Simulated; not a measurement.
# BRh: the cost of one run

Method: DFT PBE, scalar-relativistic, plane waves, PAW.

### 1 Starting point

It takes space group Cmmm (No. 65, orthorhombic). Conventional cell: a = 2.918 Å, b = 3.127 Å, c = 2.945 Å, α = 90.00°, β = 90.00°, γ = 90.00°. B (site symmetry mmm) is surrounded by 2 Rh at 1.47 Å. Rh (site symmetry mmm) is surrounded by 2 B at 1.47 Å.

Structure file:

```cif
data_structure
_symmetry_space_group_name_H-M 'Cmmm'
_symmetry_Int_Tables_number 65
_cell_length_a 2.9179
_cell_length_b 3.1265
_cell_length_c 2.9447
_cell_angle_alpha 90.000
_cell_angle_beta 90.000
_cell_angle_gamma 90.000
_cell_volume 26.86
loop_
_atom_site_label
_atom_site_type_symbol
_atom_site_symmetry_multiplicity
_atom_site_Wyckoff_symbol
_atom_site_fract_x
_atom_site_fract_y
_atom_site_fract_z
_atom_site_occupancy
B1 B 2 b 0.50000 0.00000 0.00000 1
Rh1 Rh 2 c 0.50000 0.00000 0.50000 1
```

The cell is invented: random cell by space group and Wyckoff sites (Cmmm, No. 65). Its size is a rough estimate.

### 2 Probe: one point on a coarse mesh

input.yaml reads:

```yaml
crystal:
  lattice:
    - [1.45893191, -1.56325329, 0.0]
    - [1.45893191, 1.56325329, 0.0]
    - [0.0, 0.0, 2.94470676]
  atoms:
    - { symbol: B, position: [0.5, 0.5, 0.0] }
    - { symbol: Rh, position: [0.5, 0.5, 0.5] }
basis:
  ecutwfc: 420
kpoints:
  mp_grid: { grid: [8, 8, 6] }
hamiltonian:
  xc: pbe
scf:
  occupations: { method: gaussian, width: 0.1 }
  lower_state_search: "off"
output:
  forces: true
  stress: true
  eigenvalues: true
```

Run with:

```bash
$ dft run input.yaml --threads 1 --pin off --max-ram 2560MiB --backend cpu --events-out ev --progress --plain --runs-dir out
```

**Question.** How long does this run take on 1 thread of AMD EPYC 7R43 (Zen 3), shared host, and how much memory does it need?

About 1.7 s, with a peak of 0.33 GiB.
